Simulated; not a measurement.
# C: one candidate of a structure search, part 2 of 3

Where does this trial cell of C go when cell and atoms are let free?

DFT PBE, scalar-relativistic, plane waves, PAW.

## 4. A loose first relaxation

Input file input.yaml:

```yaml
crystal:
  lattice:
    - [-2.82244541, 2.82244541, 1.95055045]
    - [2.82244541, -2.82244541, 1.95055045]
    - [2.82244541, 2.82244541, -1.95055045]
  atoms:
    - { symbol: C, position: [0.5, 0.5, 0.0] }
    - { symbol: C, position: [0.25, 0.75, 0.5] }
    - { symbol: C, position: [0.75, 0.25, 0.5] }
    - { symbol: C, position: [0.0, 0.0, 0.0] }
    - { symbol: C, position: [0.89433204, 0.89433204, 0.28866409] }
    - { symbol: C, position: [0.60566796, 0.60566796, 0.71133591] }
    - { symbol: C, position: [0.64433204, 0.85566796, 0.5] }
    - { symbol: C, position: [0.35566796, 0.14433204, 0.5] }
    - { symbol: C, position: [0.85566796, 0.35566796, 0.21133591] }
    - { symbol: C, position: [0.14433204, 0.64433204, 0.78866409] }
    - { symbol: C, position: [0.10566796, 0.39433204, 0.0] }
    - { symbol: C, position: [0.39433204, 0.10566796, 0.0] }
basis:
  ecutwfc: 420
kpoints:
  mp_grid: { grid: [6, 6, 6] }
hamiltonian:
  xc: pbe
scf:
  occupations: { method: gaussian, width: 0.1 }
  lower_state_search: "off"
output:
  forces: true
  stress: true
  eigenvalues: true
relax:
  adjacent_minimum: "off"
  f_tol: 0.04
  max_steps: 70
  cell: { stress_tol: 0.4 }
```

The run is started by

```sh
dft run input.yaml --threads 1 --pin off --max-ram 2560MiB --backend cpu --events-out ev --progress --plain --runs-dir out
```

Output:

```text
Warning: RAYON_NUM_THREADS=1 ignored (pool sized by the plan → 1); use --threads N
Engine: dft, aarch64-unknown-linux-gnu
Pseudopotentials: kind: paw
Pseudopotential: C, paw, valence charge 4, recommended cutoff 420 eV (normal), C.paw
Functional definition: PBE
  parameter kappa = 0.804
  parameter beta = 0.06672455060314922
  exchange = pbe_x(kappa = kappa, mu = beta*pi^2/3)
  correlation = pbe_c(beta = beta)
Crystal: 12 atoms, lattice volume = 62.154 Å³
Basis set: ecut = 420 eV, 1223 PW (Γ), exchange–correlation on 60×60×60 points (8 copies of the dense FFT grid, shifted against one another)
Bands: 36, of which v1, the nominal top of the filled ones, is band 24 counted from 1 (23 counted from 0)
Symmetry: 16 space group operations
Space group: I41/acd (ITA 142), of the structure as read, at distance tolerance 4.0e-5 Å
k-points: 30 of 216
Non-local potential: C, projectors of the file, l = 0: 2, l = 1: 2, l = 2: 1
PAW form: soft (Blöchl's): semilocal exchange-correlation on the pseudo side does not see the compensation charge
PAW one-centre angular grid: C, 110 points (default); XC on 64 Gauss nodes
Initial density: superposition of atomic densities (neutral atoms: chi_scale 0, normalization atom), corrected by the library's trained network
Initial wavefunctions: pseudopotential atomic-orbital guess
Functional: x = pbe(κ = 0.804, μ = 0.2195149727645171), c = pbe(β = 0.06672455060314922)
SCF iter   1: F=—  HF=-2979.218160 eV  |F-HF|=—  |Δ(HF+E_count)|=         —  Δρ=2.37e-2  dr2=1.53e-1  ethr=1.77e-3  ⟨swp⟩=6.5  Hψ=5162  notcnv=0  defer=30
preconditioner: auto → Kerker (q_TF=auto, 2.613 Å⁻¹)  [metal: Δε(μ)=0.131 eV  Ē_g=15.343 eV  σ=0.100 eV  W_gap=0.48  n_scr=16 (ndim 8)  ℏωp=32.6 eV  f_vac=0.000  D(μ)=0.36/eV (n_scr^D=0)]
SCF iter   2: F=—  HF=-2979.195098 eV  |F-HF|=—  |Δ(HF+E_count)|=   2.31e-2  Δρ=1.27e-2  dr2=4.15e-2  ethr=3.18e-4  ⟨swp⟩=1.0  Hψ=1320  notcnv=0  defer=42
SCF iter   3: F=—  HF=-2979.186971 eV  |F-HF|=—  |Δ(HF+E_count)|=   8.13e-3  Δρ=1.81e-3  dr2=1.06e-3  ethr=8.64e-5  ⟨swp⟩=2.1  Hψ=1654  notcnv=0  defer=42
SCF iter   4: F=—  HF=-2979.186871 eV  |F-HF|=—  |Δ(HF+E_count)|=   1.00e-4  Δρ=3.57e-4  dr2=3.87e-5  ethr=2.22e-6  ⟨swp⟩=2.4  Hψ=1662  notcnv=0  defer=42
SCF iter   5: F=—  HF=-2979.186876 eV  |F-HF|=—  |Δ(HF+E_count)|=   4.99e-6  Δρ=4.93e-5  dr2=9.92e-7  ethr=8.07e-8  ⟨swp⟩=2.2  Hψ=1656  notcnv=0  defer=42
SCF iter   6: F=-2979.186877 eV  HF=-2979.186877 eV  |F-HF|=1.54e-8  |Δ(HF+E_count)|=   1.14e-6  Δρ=6.74e-6  dr2=1.45e-8  ethr=2.08e-10  ⟨swp⟩=10.7  Hψ=5188  notcnv=0
SCF 1 converged in 6 iterations: F = -2979.186877 eV  dr2 = 1.45e-8
relax step   1: F+E_penalty+E_count = -2979.18687668 eV  Δ(F+E_penalty+E_count) = +0.000e0 eV  max|allowed force component| = 7.958e-1 eV/Å  Δτ_max = 0.0000 Å  P = +104.117 GPa  Ω = 62.154 Å³  (6 SCF iters, dr2 threshold 1.00e-7 eV, accepted)
Crystal: 12 atoms, lattice volume = 68.073 Å³
Basis set: ecut = 420 eV, 1315 PW (Γ), exchange–correlation on 60×60×60 points (8 copies of the dense FFT grid, shifted against one another)
Initial density: handed on by an earlier stage of this run
Initial wavefunctions: those handed on with the density
iter 1 solved again at ethr=5.70e-4 eV; its pass at ethr=3.10e-3 eV (dr2=2.74e-1 eV) is discarded
SCF iter   1: F=—  HF=-2983.367967 eV  |F-HF|=—  |Δ(HF+E_count)|=         —  Δρ=2.11e-2  dr2=2.71e-1  ethr=5.70e-4  ⟨swp⟩=2.1  Hψ=6370  notcnv=0
preconditioner: auto → none  [insulator: Δε(μ)=0.161 eV  Ē_g=14.640 eV  σ=0.100 eV  W_gap=0.74  n_scr=16 (ndim 8)  ℏωp=31.2 eV  f_vac=0.000  D(μ)=0.17/eV (n_scr^D=0)  ε∞_Penn≈5.5]
SCF iter   2: F=—  HF=-2983.299108 eV  |F-HF|=—  |Δ(HF+E_count)|=   6.89e-2  Δρ=8.55e-3  dr2=4.26e-2  ethr=5.65e-4  ⟨swp⟩=3.0  Hψ=2139  notcnv=0
SCF iter   3: F=—  HF=-2983.291793 eV  |F-HF|=—  |Δ(HF+E_count)|=   7.32e-3  Δρ=9.11e-4  dr2=2.66e-4  ethr=8.87e-5  ⟨swp⟩=2.9  Hψ=1880  notcnv=0
SCF iter   4: F=—  HF=-2983.292103 eV  |F-HF|=—  |Δ(HF+E_count)|=   3.10e-4  Δρ=1.70e-4  dr2=8.17e-6  ethr=5.53e-7  ⟨swp⟩=2.8  Hψ=1845  notcnv=0
iter 5 did not close the SCF: its close was put off for the readings that it lacked (scf_convergence_deferred on its scf_iter line)
SCF iter   5: F=-2983.292113 eV  HF=-2983.292113 eV  |F-HF|=6.32e-8  |Δ(HF+E_count)|=   1.06e-5  Δρ=1.15e-5  dr2=2.91e-8  ethr=1.70e-8  ⟨swp⟩=2.0  Hψ=1745  notcnv=0
SCF iter   6: F=-2983.292113 eV  HF=-2983.292113 eV  |F-HF|=2.31e-10  |Δ(HF+E_count)|=   7.20e-8  Δρ=8.38e-7  dr2=1.41e-10  ethr=6.06e-11  ⟨swp⟩=3.2  Hψ=4068  notcnv=0
SCF 2 converged in 6 iterations: F = -2983.292113 eV  dr2 = 1.41e-10
relax step   2: F+E_penalty+E_count = -2983.29211334 eV  Δ(F+E_penalty+E_count) = -4.105e0 eV  max|allowed force component| = 3.169e-1 eV/Å  Δτ_max = 0.0155 Å  P = +51.043 GPa  Ω = 68.073 Å³  energy of the carried Pulay correction = -3.393e-2 eV  (6 SCF iters, dr2 threshold 1.20e-6 eV, accepted)
Crystal: 12 atoms, lattice volume = 73.215 Å³
Basis set: ecut = 420 eV, 1423 PW (Γ), exchange–correlation on 60×60×60 points (8 copies of the dense FFT grid, shifted against one another)
iter 1 solved again at ethr=4.82e-4 eV; its pass at ethr=3.10e-3 eV (dr2=2.31e-1 eV) is discarded
SCF iter   1: F=—  HF=-2985.385044 eV  |F-HF|=—  |Δ(HF+E_count)|=         —  Δρ=1.83e-2  dr2=2.29e-1  ethr=4.82e-4  ⟨swp⟩=2.2  Hψ=6327  notcnv=0
preconditioner: auto → none  [insulator: Δε(μ)=0.456 eV  Ē_g=14.167 eV  σ=0.100 eV  W_gap=1.00  n_scr=16 (ndim 8)  ℏωp=30.1 eV  f_vac=0.000  D(μ)=0.00/eV (n_scr^D=0)  ε∞_Penn≈5.5]
SCF iter   2: F=—  HF=-2985.324271 eV  |F-HF|=—  |Δ(HF+E_count)|=   6.08e-2  Δρ=7.29e-3  dr2=3.26e-2  ethr=4.77e-4  ⟨swp⟩=3.0  Hψ=2152  notcnv=0
SCF iter   3: F=—  HF=-2985.318607 eV  |F-HF|=—  |Δ(HF+E_count)|=   5.66e-3  Δρ=9.26e-4  dr2=3.22e-4  ethr=6.79e-5  ⟨swp⟩=2.6  Hψ=1845  notcnv=0
SCF iter   4: F=—  HF=-2985.318965 eV  |F-HF|=—  |Δ(HF+E_count)|=   3.58e-4  Δρ=1.88e-4  dr2=1.06e-5  ethr=6.72e-7  ⟨swp⟩=2.8  Hψ=1846  notcnv=0
iter 5 did not close the SCF: its close was put off for the readings that it lacked (scf_convergence_deferred on its scf_iter line)
SCF iter   5: F=-2985.318979 eV  HF=-2985.318979 eV  |F-HF|=6.16e-8  |Δ(HF+E_count)|=   1.33e-5  Δρ=1.15e-5  dr2=4.06e-8  ethr=2.22e-8  ⟨swp⟩=2.0  Hψ=1734  notcnv=0
SCF iter   6: F=-2985.318979 eV  HF=-2985.318979 eV  |F-HF|=9.91e-10  |Δ(HF+E_count)|=   7.06e-8  Δρ=2.32e-6  dr2=1.73e-9  ethr=8.46e-11  ⟨swp⟩=3.2  Hψ=3872  notcnv=0
SCF 3 converged in 6 iterations: F = -2985.318979 eV  dr2 = 1.73e-9
relax step   3: F+E_penalty+E_count = -2985.31897879 eV  Δ(F+E_penalty+E_count) = -2.027e0 eV  max|allowed force component| = 3.784e-2 eV/Å  Δτ_max = 0.0115 Å  P = +16.394 GPa  Ω = 73.215 Å³  energy of the carried Pulay correction = -6.101e-2 eV  (6 SCF iters, dr2 threshold 1.20e-6 eV, accepted)
[... 12 lines left out ...]
relax step   4: F+E_penalty+E_count = -2985.79583110 eV  Δ(F+E_penalty+E_count) = -4.769e-1 eV  max|allowed force component| = 2.308e-1 eV/Å  Δτ_max = 0.0034 Å  P = -0.568 GPa  Ω = 76.004 Å³  energy of the carried Pulay correction = -7.486e-2 eV  (6 SCF iters, dr2 threshold 1.20e-6 eV, accepted)
[... 12 lines left out ...]
relax step   5: F+E_penalty+E_count = -2985.85244105 eV  Δ(F+E_penalty+E_count) = -5.661e-2 eV  max|allowed force component| = 3.000e-2 eV/Å  Δτ_max = 0.0141 Å  P = -1.651 GPa  Ω = 75.472 Å³  energy of the carried Pulay correction = -7.226e-2 eV  (6 SCF iters, dr2 threshold 1.20e-6 eV, accepted)
[... 13 lines left out ...]
relax step   6: F+E_penalty+E_count = -2985.86147942 eV  Δ(F+E_penalty+E_count) = -9.038e-3 eV  max|allowed force component| = 4.660e-3 eV/Å  Δτ_max = 0.0041 Å  P = -0.093 GPa  Ω = 74.911 Å³  energy of the carried Pulay correction = -6.950e-2 eV  (6 SCF iters, dr2 threshold 1.20e-6 eV, accepted)
[... 12 lines left out ...]
relax step   7: F+E_penalty+E_count = -2986.18619167 eV  Δ(F+E_penalty+E_count) = -3.247e-1 eV  max|allowed force component| = 9.389e-3 eV/Å  Δτ_max = 0.0000 Å  P = +4.379 GPa  Ω = 74.911 Å³  stress off target by 5.97e0 GPa  SCF on the basis re-selected at this cell (its energy is not comparable with the rows above)  (6 SCF iters)
[... 14 lines left out ...]
relax step   8: F+E_penalty+E_count = -2986.19927146 eV  Δ(F+E_penalty+E_count) = -1.308e-2 eV  max|allowed force component| = 4.925e-3 eV/Å  Δτ_max = 0.0000 Å  P = +0.319 GPa  Ω = 75.708 Å³  energy of the carried Pulay correction = -5.349e-3 eV  (6 SCF iters, dr2 threshold 1.20e-6 eV, accepted)
[... 13 lines left out ...]
relax step   9: F+E_penalty+E_count = -2986.19884312 eV  Δ(F+E_penalty+E_count) = +4.283e-4 eV  max|allowed force component| = 2.317e-4 eV/Å  Δτ_max = 0.0003 Å  P = +0.002 GPa  Ω = 75.787 Å³  energy of the carried Pulay correction = -5.884e-3 eV  (6 SCF iters, dr2 threshold 4.39e-7 eV, accepted)
iter 1 solved again at ethr=3.75e-8 eV; its pass at ethr=3.10e-3 eV (dr2=1.80e-5 eV) is discarded
SCF iter   1: F=—  HF=-2986.204694 eV  |F-HF|=—  |Δ(HF+E_count)|=         —  Δρ=1.09e-4  dr2=1.25e-6  ethr=3.75e-8  ⟨swp⟩=3.1  Hψ=7816  notcnv=0
SCF iter   2: F=—  HF=-2986.204680 eV  |F-HF|=—  |Δ(HF+E_count)|=   1.44e-5  Δρ=5.45e-5  dr2=2.82e-7  ethr=2.61e-9  ⟨swp⟩=2.0  Hψ=1800  notcnv=0
iter 3 did not close the SCF: its close was put off for the readings that it lacked (scf_convergence_deferred on its scf_iter line)
SCF iter   3: F=-2986.204680 eV  HF=-2986.204680 eV  |F-HF|=2.71e-9  |Δ(HF+E_count)|=   8.54e-7  Δρ=2.91e-6  dr2=1.04e-9  ethr=5.87e-10  ⟨swp⟩=2.0  Hψ=1797  notcnv=0
iter 4 did not close the SCF: its close was put off for the readings that it lacked (scf_convergence_deferred on its scf_iter line)
SCF iter   4: F=-2986.204680 eV  HF=-2986.204680 eV  |F-HF|=6.37e-12  |Δ(HF+E_count)|=   2.72e-9  Δρ=2.32e-7  dr2=2.39e-11  ethr=2.17e-12  ⟨swp⟩=2.0  Hψ=1800  notcnv=0
iter 5 did not close the SCF: its close was put off for the readings that it lacked (scf_convergence_deferred on its scf_iter line)
SCF iter   5: F=-2986.204680 eV  HF=-2986.204680 eV  |F-HF|=9.09e-13  |Δ(HF+E_count)|=  3.64e-12  Δρ=4.74e-8  dr2=6.43e-13  ethr=1.00e-12  ⟨swp⟩=1.0  Hψ=1080  notcnv=0
iter 6 did not close the SCF: its close was put off for the readings that it lacked (scf_convergence_deferred on its scf_iter line)
SCF iter   6: F=-2986.204680 eV  HF=-2986.204680 eV  |F-HF|=9.09e-13  |Δ(HF+E_count)|=  9.09e-13  Δρ=1.55e-8  dr2=1.94e-13  ethr=1.00e-12  ⟨swp⟩=1.0  Hψ=1080  notcnv=0
SCF iter   7: F=-2986.204680 eV  HF=-2986.204680 eV  |F-HF|=0.00e0  |Δ(HF+E_count)|=  4.55e-13  Δρ=2.65e-9  dr2=4.67e-15  ethr=1.00e-12  ⟨swp⟩=1.4  Hψ=2418  notcnv=0
SCF 10 converged in 7 iterations: F = -2986.204680 eV  dr2 = 4.67e-15
relax step  10: F+E_penalty+E_count = -2986.20468045 eV  Δ(F+E_penalty+E_count) = -5.837e-3 eV  max|allowed force component| = 1.324e-4 eV/Å  Δτ_max = 0.0000 Å  P = +0.032 GPa  Ω = 75.787 Å³  stress off target by 6.07e-2 GPa  SCF on the basis re-selected at this cell (its energy is not comparable with the rows above)  (7 SCF iters)
basis re-selected at this cell: Δ(F+E_penalty+E_count) = -5.837e-3 eV, ΔP = +0.030 GPa vs the last step (what re-selecting the basis moved, of the pressure what is left beyond the Pulay correction that the steps carried, after the strain that the cell walked since its last selection, with what the two solves' SCF thresholds leave and, on support functions, any second-order correction that the steps lacked; it is no measure of the basis error at this ecutwfc). This SCF's stress stands 6.07e-2 GPa from its target on what of the cell is left free (relax.cell.stress_tol is 4.00e-1 GPa) and its largest allowed force component is 1.32e-4 eV/Å (relax.f_tol is 4.00e-2 eV/Å): within both
SCF converged after 7 iterations
Free energy (F): -2986.204680 eV
Harris-Foulkes:  -2986.204680 eV  (|F-HF|=0.00e0)
Internal energy: -2986.204680 eV  (E = F + TS)
E sigma→0 (E₀):  -2986.204680 eV
Entropy (-TS):   -0.000000 eV (-0.000 meV/atom)
Fermi energy:    13.029234 eV
--- Per-component energies (eV) ---
  E_band       = 156.238193
  E_kinetic    = 1073.725700
  E_local      = -838.672686  (includes V_loc(G=0)·N_el)
  E_nonlocal   = 319.690410
  E_hartree    = 193.607472
  E_xc         = -574.284481
  E_vxc        = -712.228086  (∫ρ·V_xc dr)
  E_paw        = -1185.548055  (= ΣΔE_a)
  E_vpaw       = -73.492178  (= ΣTr[D̂ρ^β])
  E_aug_tail   = 0.000092  (compensation charges beyond the density's cutoff)
  E_ewald      = -1974.723131
  E_smearing   = -0.000000  (= −TS)
  E_closure    = -0.000000  (closes the sum)
  Σ components = -2986.204680   (vs F -2986.204680, Δ=0.00e0)
--- Forces (eV/Å), atoms counted from 1 ---
  atom   1  C     -0.00000000    -0.00000000     0.00000000
  atom   2  C     -0.00000000     0.00000000    -0.00000000
  atom   3  C      0.00000000     0.00000000     0.00000000
  atom   4  C     -0.00000000    -0.00000000    -0.00000000
  atom   5  C      0.00013244     0.00013244     0.00000000
  atom   6  C     -0.00013244    -0.00013244     0.00000000
  atom   7  C     -0.00013244     0.00013244     0.00000000
  atom   8  C      0.00013244    -0.00013244     0.00000000
  atom   9  C     -0.00013244    -0.00013244    -0.00000000
  atom  10  C      0.00013244     0.00013244    -0.00000000
  atom  11  C      0.00013244    -0.00013244    -0.00000000
  atom  12  C     -0.00013244     0.00013244    -0.00000000
  max |Σ_I F_I| component: 5.03e-17 eV/Å
--- Stress (GPa, compression-positive) ---
        0.060695       0.000000       0.000000
        0.000000       0.060695      -0.000000
        0.000000      -0.000000      -0.024349
  P = ⅓ Tr σ = 0.0323 GPa (0.323 kbar)
--- Band table (eV; the first three rows and the last of 30) ---
  k-point 0: bands = ["-9.5091", "-6.8542", "-2.8663", "-2.6312", "-2.6312", "-0.9904", "0.3544", "0.3544", "0.4107", "0.4681", "1.6844", "2.1729", "4.4659", "4.4659", "4.7587", "4.7587", "5.0087", "10.3390", "10.3390", "10.7925", "10.7925", "11.4179", "12.6916", "12.7524", "13.6488", "13.6488", "15.3892", "15.3991", "15.3991", "15.8076", "18.2188", "18.2188", "18.8709", "19.8686", "20.1799", "20.1915"]
  k-point 1: bands = ["-9.3785", "-7.0936", "-3.3484", "-2.5002", "-1.9243", "-1.2089", "-0.6957", "-0.0186", "0.7543", "1.6177", "1.8168", "2.1137", "4.4252", "4.4305", "4.8269", "5.0471", "5.7984", "9.8808", "9.9157", "10.2582", "10.5063", "10.7929", "12.3990", "12.4788", "13.5675", "14.5522", "14.6087", "15.1951", "15.9690", "16.1009", "18.3093", "18.8549", "18.9646", "19.6316", "19.8422", "20.1504"]
  k-point 2: bands = ["-8.9976", "-7.7010", "-3.3740", "-2.1165", "-2.1077", "-1.4072", "-0.9980", "-0.7630", "1.5302", "1.8076", "1.8190", "3.2084", "4.1422", "4.8673", "5.1328", "5.7021", "6.9138", "8.6717", "8.9862", "9.1842", "9.7407", "10.0152", "12.1877", "12.3796", "13.4083", "13.7713", "15.1725", "15.2907", "16.3151", "16.9334", "17.9599", "18.7369", "18.8974", "19.5310", "20.1347", "20.8514"]
  k-point 29: bands = ["-8.0299", "-8.0299", "-4.8824", "-4.8824", "-1.6948", "-1.6948", "1.6040", "1.6040", "1.9919", "1.9919", "4.0485", "4.0485", "4.0751", "4.0751", "5.8848", "5.8848", "6.6855", "6.6855", "6.8330", "6.8330", "10.0926", "10.0926", "11.3407", "11.3407", "13.6143", "13.6143", "14.3086", "14.3086", "17.7730", "17.7730", "18.1617", "18.1617", "18.7865", "18.7865", "20.2535", "20.2535"]
--- Relaxed structure (8 steps of the walk, 8 accepted, 2 SCFs on fresh bases) ---
  F+E_penalty+E_count = -2986.20468045 eV   max|allowed force component| = 1.324e-4 eV/Å   (the final SCF, on the basis selected at the relaxed cell)
  cell:  # Å, volume = 75.7869 Å³
    - [-3.2366802673984427, 3.236680267398443, 1.8085667540376582]
    - [3.2366802673984427, -3.236680267398443, 1.8085667540376582]
    - [3.2366802673984427, 3.236680267398443, -1.8085667540376582]
  atoms:
    - { symbol: C, position: [0.5000000000000001, 0.5000000000000001, 5.121809943694644e-20] }
    - { symbol: C, position: [0.2500000000000001, 0.75, 0.5] }
    - { symbol: C, position: [0.75, 0.2500000000000001, 0.49999999999999994] }
    - { symbol: C, position: [1.9206787288855297e-20, 3.201131214809166e-20, 5.1218099436947044e-20] }
    - { symbol: C, position: [0.8927735615431848, 0.8927735615431848, 0.2855471230863693] }
    - { symbol: C, position: [0.6072264384568153, 0.6072264384568153, 0.7144528769136307] }
    - { symbol: C, position: [0.6427735615431847, 0.8572264384568153, 0.49999999999999994] }
    - { symbol: C, position: [0.3572264384568153, 0.14277356154318468, 0.5] }
    - { symbol: C, position: [0.8572264384568155, 0.35722643845681545, 0.21445287691363066] }
    - { symbol: C, position: [0.14277356154318468, 0.6427735615431845, 0.7855471230863692] }
    - { symbol: C, position: [0.10722643845681537, 0.3927735615431847, -2.7755575615628914e-17] }
    - { symbol: C, position: [0.39277356154318477, 0.1072264384568154, 2.7755575615628914e-17] }
```

Run time: 38 s. Hardware: 1 thread of Arm Neoverse V2, shared host; peak memory 0.36 GiB.

Step by step:

```csv
step,energy from step 1 (eV/cell),largest force component (eV/Å),pressure (GPa),volume (Å³)
1,0.0000,0.7958,104.12,62.15
2,-4.1052,0.3169,51.04,68.07
3,-6.1321,0.0378,16.39,73.22
4,-6.6090,0.2308,-0.57,76.00
5,-6.6656,0.0300,-1.65,75.47
6,-6.6746,0.0047,-0.09,74.91
7,-6.9993,0.0094,4.38,74.91
8,-7.0124,0.0049,0.32,75.71
9,-7.0120,0.0002,0.00,75.79
10,-7.0178,0.0001,0.03,75.79
```

Step 1 is the start. Steps 7, 10 each repeat the geometry before them on a plane-wave basis chosen anew, so the energy can jump there without any move.

Lengths and angles in the start's conventional setting:

|  | before | after | change |
| --- | --- | --- | --- |
| a (Å) | 5.645 | 6.473 | +14.7 % |
| b (Å) | 5.645 | 6.473 | +14.7 % |
| c (Å) | 3.901 | 3.617 | -7.3 % |
| volume (Å³/atom) | 5.18 | 6.32 | +21.9 % |
| shortest distance (Å) | 1.510 | 1.589 | +5.3 % |
| space group (0.01 Å) | I4_1/acd | I4_1/acd | same |

Forces and stress were held to the start's 16 operations: a distortion of lower symmetry was not tested.

(Part 2 of 3 ends here.)
